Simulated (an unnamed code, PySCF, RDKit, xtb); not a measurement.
# Isomers of C2H11NOSi2, a sample narrowed down, part 2 of 4

Which of a sample of isomers of C2H11NOSi2 is the most stable in the gas at 298.15 K, and what are its properties? The sample is small against all isomers, and the most stable one of this formula need not be in it.

xtb, the unnamed code and PySCF; isolated molecules.

**5. Relaxing the best candidates**

5 candidates are relaxed at PBE0-D3(BJ)/def2-SVP (chosen among the lowest in one piece, one conformer a pattern). The first, c454a:

File input.yaml:

```yaml
crystal:
  periodic: [false, false, false]
  atoms:
    - symbol: C
      position_ang: [-0.446406, -1.933392, 1.324389]
    - symbol: C
      position_ang: [-0.319204, -1.357943, -0.084826]
    - symbol: "N"
      position_ang: [0.939558, -1.679562, -0.719397]
    - symbol: O
      position_ang: [1.993651, 0.802804, -0.794393]
    - symbol: Si
      position_ang: [2.372358, -0.751963, -0.530340]
    - symbol: Si
      position_ang: [1.412916, 2.046950, -1.644746]
    - symbol: H
      position_ang: [0.343109, -1.538380, 1.958501]
    - symbol: H
      position_ang: [-0.359233, -3.018204, 1.299354]
    - symbol: H
      position_ang: [-1.409555, -1.672374, 1.755603]
    - symbol: H
      position_ang: [-0.397121, -0.270066, -0.046632]
    - symbol: H
      position_ang: [-1.136585, -1.738367, -0.709579]
    - symbol: H
      position_ang: [1.046556, -2.676191, -0.834454]
    - symbol: H
      position_ang: [3.279191, -1.243348, -1.562351]
    - symbol: H
      position_ang: [2.970478, -0.681719, 0.806201]
    - symbol: H
      position_ang: [0.106632, 1.693885, -2.202360]
    - symbol: H
      position_ang: [1.308676, 3.124063, -0.661925]
    - symbol: H
      position_ang: [2.368086, 2.351202, -2.709426]
basis:
  gaussian:
    orbitals: def2-SVP
hamiltonian:
  xc: pbe0
  dispersion: d3bj
scf:
  lower_state_search: "off"
relax:
  f_tol: 0.006
```

Run with:

```bash
dft run input.yaml --threads 4 --pin off --max-ram 7830MiB --events-out events.jsonl --progress --plain --runs-dir runs
```

Output:

```text
Warning: RAYON_NUM_THREADS=4 ignored (pool sized by the plan → 4); use --threads N
The last accepted step is kept in runs//last_step.txt (removed where the run ends without a failure and the disk answers)
Functional definition: PBE0
  name "PBE0"
  parameter a = 0.25
  parameter kappa = 0.804
  parameter beta = 0.06672455060314922
  exchange = (1 - a)*pbe_x(kappa = kappa, mu = beta*pi^2/3) + a*exact_x
  correlation = pbe_c(beta = beta)
these checks for a lower state are left out or cut short: stability, starts, cluster_reference, orbital_swaps, neighbouring_geometries, increment
1573 factors; integrals over basis functions are off by at most 4.8e-4 eV
mean field evaluation 1: about -21515.6485 eV, gradient 6.9e1 eV
mean field evaluation 2: about -21505.4655 eV, gradient 9.8e1 eV
mean field evaluation 4: about -21525.3328 eV, gradient 4.1e0 eV
mean field evaluation 8: about -21525.3903 eV, gradient 5.3e-2 eV
mean field evaluation 16: about -21525.3903 eV, gradient 7.6e-6 eV
mean field -21525.39027522 eV, -791.0435021809 hartree, gradient 7.6e-6 eV, S^2 0.000000; 0 other end points of the search recorded, 0 dependent functions left out
the calculation of the forces begins
reference -21525.39031044 eV, -791.0435034750 hartree; 33, 33 occupied and 114, 114 virtual orbitals, 1573 factors
relax step   1: F+E_penalty+E_count = -21525.74313219 eV  Δ(F+E_penalty+E_count) = +0.000e0 eV  max|allowed force component| = 7.023e-1 eV/Å  Δτ_max = 0.0000 Å  (14 SCF iters, accepted)
these checks for a lower state are left out or cut short: stability, starts, cluster_reference, orbital_swaps, neighbouring_geometries, increment
1573 factors; integrals over basis functions are off by at most 5.0e-4 eV
mean field -21525.57570068 eV, -791.0503164408 hartree, gradient 2.4e-6 eV, S^2 0.000000; 0 other end points of the search recorded, 0 dependent functions left out
the calculation of the forces begins
reference -21525.57573646 eV, -791.0503177557 hartree; 33, 33 occupied and 114, 114 virtual orbitals, 1573 factors
relax step   2: F+E_penalty+E_count = -21525.92150663 eV  Δ(F+E_penalty+E_count) = -1.784e-1 eV  max|allowed force component| = 4.188e-1 eV/Å  Δτ_max = 0.1399 Å  (18 SCF iters, accepted)
these checks for a lower state are left out or cut short: stability, starts, cluster_reference, orbital_swaps, neighbouring_geometries, increment
1573 factors; integrals over basis functions are off by at most 5.3e-4 eV
mean field -21525.59921805 eV, -791.0511806880 hartree, gradient 2.1e-6 eV, S^2 0.000000; 0 other end points of the search recorded, 0 dependent functions left out
the calculation of the forces begins
reference -21525.59925395 eV, -791.0511820075 hartree; 33, 33 occupied and 114, 114 virtual orbitals, 1573 factors
relax step   3: F+E_penalty+E_count = -21525.94274018 eV  Δ(F+E_penalty+E_count) = -2.123e-2 eV  max|allowed force component| = 1.798e-1 eV/Å  Δτ_max = 0.0646 Å  (20 SCF iters, accepted)
[... from here on, the SCF cycles and remarks between the steps are left out ...]
relax step   4: F+E_penalty+E_count = -21525.95282566 eV  Δ(F+E_penalty+E_count) = -1.009e-2 eV  max|allowed force component| = 4.982e-1 eV/Å  Δτ_max = 0.2000 Å  (18 SCF iters, accepted)
relax step   5: F+E_penalty+E_count = -21525.96374121 eV  Δ(F+E_penalty+E_count) = -1.092e-2 eV  max|allowed force component| = 3.825e-1 eV/Å  Δτ_max = 0.0771 Å  (19 SCF iters, accepted)
relax step   6: F+E_penalty+E_count = -21525.97048971 eV  Δ(F+E_penalty+E_count) = -6.749e-3 eV  max|allowed force component| = 3.057e-1 eV/Å  Δτ_max = 0.0893 Å  (18 SCF iters, accepted)
relax step   7: F+E_penalty+E_count = -21525.97556662 eV  Δ(F+E_penalty+E_count) = -5.077e-3 eV  max|allowed force component| = 3.098e-1 eV/Å  Δτ_max = 0.0961 Å  (17 SCF iters, accepted)
relax step   8: F+E_penalty+E_count = -21525.98093546 eV  Δ(F+E_penalty+E_count) = -5.369e-3 eV  max|allowed force component| = 2.481e-1 eV/Å  Δτ_max = 0.1102 Å  (17 SCF iters, accepted)
relax step   9: F+E_penalty+E_count = -21525.98620950 eV  Δ(F+E_penalty+E_count) = -5.274e-3 eV  max|allowed force component| = 2.957e-1 eV/Å  Δτ_max = 0.1051 Å  (18 SCF iters, accepted)
relax step  10: F+E_penalty+E_count = -21525.99211788 eV  Δ(F+E_penalty+E_count) = -5.908e-3 eV  max|allowed force component| = 2.497e-1 eV/Å  Δτ_max = 0.0768 Å  (18 SCF iters, accepted)
relax step  11: F+E_penalty+E_count = -21525.99830754 eV  Δ(F+E_penalty+E_count) = -6.190e-3 eV  max|allowed force component| = 1.772e-1 eV/Å  Δτ_max = 0.1054 Å  (17 SCF iters, accepted)
relax step  12: F+E_penalty+E_count = -21526.00192617 eV  Δ(F+E_penalty+E_count) = -3.619e-3 eV  max|allowed force component| = 1.960e-1 eV/Å  Δτ_max = 0.1421 Å  (18 SCF iters, accepted)
relax step  13: F+E_penalty+E_count = -21526.00557290 eV  Δ(F+E_penalty+E_count) = -3.647e-3 eV  max|allowed force component| = 1.486e-1 eV/Å  Δτ_max = 0.0558 Å  (18 SCF iters, accepted)
relax step  14: F+E_penalty+E_count = -21526.00993620 eV  Δ(F+E_penalty+E_count) = -4.363e-3 eV  max|allowed force component| = 5.994e-2 eV/Å  Δτ_max = 0.0675 Å  (18 SCF iters, accepted)
relax step  15: F+E_penalty+E_count = -21526.01299950 eV  Δ(F+E_penalty+E_count) = -3.063e-3 eV  max|allowed force component| = 6.556e-2 eV/Å  Δτ_max = 0.1026 Å  (17 SCF iters, accepted)
relax step  16: F+E_penalty+E_count = -21526.01417746 eV  Δ(F+E_penalty+E_count) = -1.178e-3 eV  max|allowed force component| = 1.282e-1 eV/Å  Δτ_max = 0.1159 Å  (17 SCF iters, accepted)
relax step  17: F+E_penalty+E_count = -21526.01637739 eV  Δ(F+E_penalty+E_count) = -2.200e-3 eV  max|allowed force component| = 4.469e-2 eV/Å  Δτ_max = 0.0111 Å  (14 SCF iters, accepted)
relax step  18: F+E_penalty+E_count = -21526.01771033 eV  Δ(F+E_penalty+E_count) = -1.333e-3 eV  max|allowed force component| = 1.919e-2 eV/Å  Δτ_max = 0.0468 Å  (19 SCF iters, accepted)
relax step  19: F+E_penalty+E_count = -21526.01900181 eV  Δ(F+E_penalty+E_count) = -1.291e-3 eV  max|allowed force component| = 3.136e-2 eV/Å  Δτ_max = 0.0796 Å  (17 SCF iters, accepted)
relax step  20: F+E_penalty+E_count = -21526.01749202 eV  Δ(F+E_penalty+E_count) = +1.510e-3 eV  max|allowed force component| = 1.147e-1 eV/Å  Δτ_max = 0.1586 Å  (18 SCF iters, rejected (line search))
relax step  21: F+E_penalty+E_count = -21526.01998813 eV  Δ(F+E_penalty+E_count) = -9.863e-4 eV  max|allowed force component| = 2.428e-2 eV/Å  Δτ_max = 0.0782 Å  (18 SCF iters, accepted)
relax step  22: F+E_penalty+E_count = -21526.02033557 eV  Δ(F+E_penalty+E_count) = -3.474e-4 eV  max|allowed force component| = 4.797e-2 eV/Å  Δτ_max = 0.0971 Å  (17 SCF iters, accepted)
relax step  23: F+E_penalty+E_count = -21526.02067871 eV  Δ(F+E_penalty+E_count) = -3.431e-4 eV  max|allowed force component| = 3.228e-2 eV/Å  Δτ_max = 0.0157 Å  (13 SCF iters, accepted)
relax step  24: F+E_penalty+E_count = -21526.02099866 eV  Δ(F+E_penalty+E_count) = -3.200e-4 eV  max|allowed force component| = 9.789e-3 eV/Å  Δτ_max = 0.0300 Å  (13 SCF iters, accepted)
relax step  25: F+E_penalty+E_count = -21526.02129017 eV  Δ(F+E_penalty+E_count) = -2.915e-4 eV  max|allowed force component| = 9.104e-3 eV/Å  Δτ_max = 0.0549 Å  (18 SCF iters, accepted)
relax step  26: F+E_penalty+E_count = -21526.01988265 eV  Δ(F+E_penalty+E_count) = +1.408e-3 eV  max|allowed force component| = 1.518e-1 eV/Å  Δτ_max = 0.1996 Å  (18 SCF iters, rejected (line search))
relax step  27: F+E_penalty+E_count = -21526.02173002 eV  Δ(F+E_penalty+E_count) = -4.399e-4 eV  max|allowed force component| = 2.311e-2 eV/Å  Δτ_max = 0.0968 Å  (18 SCF iters, accepted)
relax step  28: F+E_penalty+E_count = -21526.02168754 eV  Δ(F+E_penalty+E_count) = +4.248e-5 eV  max|allowed force component| = 7.959e-2 eV/Å  Δτ_max = 0.0999 Å  (18 SCF iters, rejected (line search))
relax step  29: F+E_penalty+E_count = -21526.02204772 eV  Δ(F+E_penalty+E_count) = -3.177e-4 eV  max|allowed force component| = 1.926e-2 eV/Å  Δτ_max = 0.0483 Å  (18 SCF iters, accepted)
relax step  30: F+E_penalty+E_count = -21526.02240466 eV  Δ(F+E_penalty+E_count) = -3.569e-4 eV  max|allowed force component| = 2.018e-2 eV/Å  Δτ_max = 0.0488 Å  (18 SCF iters, accepted)
relax step  31: F+E_penalty+E_count = -21526.02273587 eV  Δ(F+E_penalty+E_count) = -3.312e-4 eV  max|allowed force component| = 4.385e-2 eV/Å  Δτ_max = 0.0730 Å  (18 SCF iters, accepted)
relax step  32: F+E_penalty+E_count = -21526.02282962 eV  Δ(F+E_penalty+E_count) = -9.375e-5 eV  max|allowed force component| = 7.894e-2 eV/Å  Δτ_max = 0.0588 Å  (18 SCF iters, accepted)
relax step  33: F+E_penalty+E_count = -21526.02313409 eV  Δ(F+E_penalty+E_count) = -3.045e-4 eV  max|allowed force component| = 5.105e-2 eV/Å  Δτ_max = 0.0053 Å  (13 SCF iters, accepted)
relax step  34: F+E_penalty+E_count = -21526.02346457 eV  Δ(F+E_penalty+E_count) = -3.305e-4 eV  max|allowed force component| = 2.028e-2 eV/Å  Δτ_max = 0.0218 Å  (13 SCF iters, accepted)
relax step  35: F+E_penalty+E_count = -21526.02387329 eV  Δ(F+E_penalty+E_count) = -4.087e-4 eV  max|allowed force component| = 1.363e-2 eV/Å  Δτ_max = 0.0592 Å  (18 SCF iters, accepted)
relax step  36: F+E_penalty+E_count = -21526.02225178 eV  Δ(F+E_penalty+E_count) = +1.622e-3 eV  max|allowed force component| = 1.704e-1 eV/Å  Δτ_max = 0.1950 Å  (18 SCF iters, rejected (line search))
relax step  37: F+E_penalty+E_count = -21525.94083688 eV  Δ(F+E_penalty+E_count) = +8.304e-2 eV  max|allowed force component| = 1.357e0 eV/Å  Δτ_max = 0.0514 Å  (19 SCF iters, rejected (line search))
relax step  38: F+E_penalty+E_count = -21526.02412245 eV  Δ(F+E_penalty+E_count) = -2.492e-4 eV  max|allowed force component| = 1.293e-2 eV/Å  Δτ_max = 0.0257 Å  (19 SCF iters, accepted)
relax step  39: F+E_penalty+E_count = -21526.02450032 eV  Δ(F+E_penalty+E_count) = -3.779e-4 eV  max|allowed force component| = 4.534e-2 eV/Å  Δτ_max = 0.0980 Å  (18 SCF iters, accepted)
relax step  40: F+E_penalty+E_count = -21526.02462158 eV  Δ(F+E_penalty+E_count) = -1.213e-4 eV  max|allowed force component| = 4.543e-2 eV/Å  Δτ_max = 0.0383 Å  (19 SCF iters, accepted)
relax step  41: F+E_penalty+E_count = -21526.02482067 eV  Δ(F+E_penalty+E_count) = -1.991e-4 eV  max|allowed force component| = 3.075e-2 eV/Å  Δτ_max = 0.0112 Å  (13 SCF iters, accepted)
relax step  42: F+E_penalty+E_count = -21526.02502918 eV  Δ(F+E_penalty+E_count) = -2.085e-4 eV  max|allowed force component| = 1.498e-2 eV/Å  Δτ_max = 0.0403 Å  (19 SCF iters, accepted)
relax step  43: F+E_penalty+E_count = -21526.02519417 eV  Δ(F+E_penalty+E_count) = -1.650e-4 eV  max|allowed force component| = 2.165e-2 eV/Å  Δτ_max = 0.0676 Å  (18 SCF iters, accepted)
relax step  44: F+E_penalty+E_count = -21526.02526975 eV  Δ(F+E_penalty+E_count) = -7.558e-5 eV  max|allowed force component| = 1.588e-2 eV/Å  Δτ_max = 0.0446 Å  (19 SCF iters, accepted)
relax step  45: F+E_penalty+E_count = -21526.02531513 eV  Δ(F+E_penalty+E_count) = -4.538e-5 eV  max|allowed force component| = 9.743e-3 eV/Å  Δτ_max = 0.0165 Å  (13 SCF iters, accepted)
relax step  46: F+E_penalty+E_count = -21526.02534154 eV  Δ(F+E_penalty+E_count) = -2.641e-5 eV  max|allowed force component| = 5.787e-3 eV/Å  Δτ_max = 0.0171 Å  (14 SCF iters, accepted)
relax step  47: F+E_penalty+E_count = -21526.02536581 eV  Δ(F+E_penalty+E_count) = -2.427e-5 eV  max|allowed force component| = 6.319e-3 eV/Å  Δτ_max = 0.0217 Å  (14 SCF iters, accepted)
relax step  48: F+E_penalty+E_count = -21526.02539227 eV  Δ(F+E_penalty+E_count) = -2.646e-5 eV  max|allowed force component| = 6.456e-3 eV/Å  Δτ_max = 0.0159 Å  (13 SCF iters, accepted)
relax step  49: F+E_penalty+E_count = -21526.02542345 eV  Δ(F+E_penalty+E_count) = -3.118e-5 eV  max|allowed force component| = 5.681e-3 eV/Å  Δτ_max = 0.0172 Å  (14 SCF iters, accepted)
these checks for a lower state are left out or cut short: stability, starts, cluster_reference, orbital_swaps, neighbouring_geometries, increment
1574 factors; integrals over basis functions are off by at most 6.2e-4 eV
mean field -21525.67991249 eV, -791.0541461543 hartree, gradient 2.4e-6 eV, S^2 0.000000; 0 other end points of the search recorded, 0 dependent functions left out
the calculation of the forces begins
reference -21525.67994795 eV, -791.0541474574 hartree; 33, 33 occupied and 114, 114 virtual orbitals, 1574 factors
relax step  50: F+E_penalty+E_count = -21526.02543748 eV  Δ(F+E_penalty+E_count) = -1.403e-5 eV  max|allowed force component| = 4.881e-3 eV/Å  Δτ_max = 0.0062 Å  (13 SCF iters, accepted)
Total energy: -21526.02547294 eV, -791.0668452665 hartree
Atom 0 at    -0.604617    -2.493377     0.966596 Å, force     0.000227     0.001425    -0.000447 eV/Å
Atom 1 at    -0.162180    -1.177622     0.349205 Å, force    -0.000629    -0.001362     0.000491 eV/Å
Atom 2 at     1.088123    -1.285196    -0.372586 Å, force     0.002821     0.002475    -0.001747 eV/Å
Atom 3 at     2.374191     1.194346    -0.845383 Å, force    -0.004711    -0.003486    -0.004881 eV/Å
Atom 4 at     2.486030    -0.314514    -0.138992 Å, force    -0.000324     0.002893     0.000320 eV/Å
Atom 5 at     1.391202     1.906533    -1.974963 Å, force    -0.001129     0.000580     0.003190 eV/Å
Atom 6 at     0.155327    -2.868515     1.668709 Å, force     0.000107     0.000007     0.000088 eV/Å
Atom 7 at    -0.752733    -3.262171     0.190653 Å, force    -0.000247    -0.000118    -0.000314 eV/Å
Atom 8 at    -1.556690    -2.379892     1.507802 Å, force    -0.000105    -0.000332     0.000074 eV/Å
Atom 9 at    -0.033205    -0.423954     1.144816 Å, force     0.000233    -0.000036     0.000188 eV/Å
Atom 10 at    -0.967462    -0.783796    -0.300915 Å, force     0.000156     0.000064     0.000213 eV/Å
Atom 11 at     1.072000    -1.951782    -1.136871 Å, force    -0.000858    -0.001222     0.000722 eV/Å
Atom 12 at     3.629992    -1.039165    -0.759807 Å, force    -0.000880     0.000556     0.000563 eV/Å
Atom 13 at     2.680417    -0.071397     1.316677 Å, force     0.000176     0.000040    -0.000417 eV/Å
Atom 14 at    -0.027817     1.940420    -1.502290 Å, force     0.003440    -0.001452    -0.000768 eV/Å
Atom 15 at     1.864953     3.301877    -2.194715 Å, force     0.000831    -0.001623    -0.000303 eV/Å
Atom 16 at     1.435578     1.165600    -3.274316 Å, force     0.000892     0.001591     0.003028 eV/Å
Dipole moment:    -0.280345    -0.279109    -0.048047 e Å
Checks for a lower state left out: stability, starts, cluster_reference, orbital_swaps, neighbouring_geometries, increment
```

It took 2.1 min on 4 threads of Arm Neoverse V1, shared host; peak memory 0.38 GiB.


After the run. Bond lengths: C1–C2 1.519 Å, C2–N3 1.448 Å, N3–Si5 1.718 Å, O4–Si5 1.670 Å, O4–Si6 1.658 Å, C1–H7 1.101 Å, C1–H8 1.102 Å, C1–H9 1.101 Å, C2–H10 1.103 Å, C2–H11 1.107 Å, N3–H12 1.014 Å, Si5–H13 1.490 Å, Si5–H14 1.489 Å, Si6–H15 1.496 Å, Si6–H16 1.490 Å, Si6–H17 1.496 Å. Some angles: C1–C2–N3 112.9°, C2–N3–Si5 126.4°, N3–Si5–O4 113.5°, Si5–O4–Si6 135.7°, C1–C2–H10 109.4°, C1–C2–H11 109.6°, N3–C2–H10 108.0°, N3–C2–H11 111.2°, C2–C1–H7 110.7°, C2–C1–H8 110.9°.

(Part 2 of 4 ends here.)
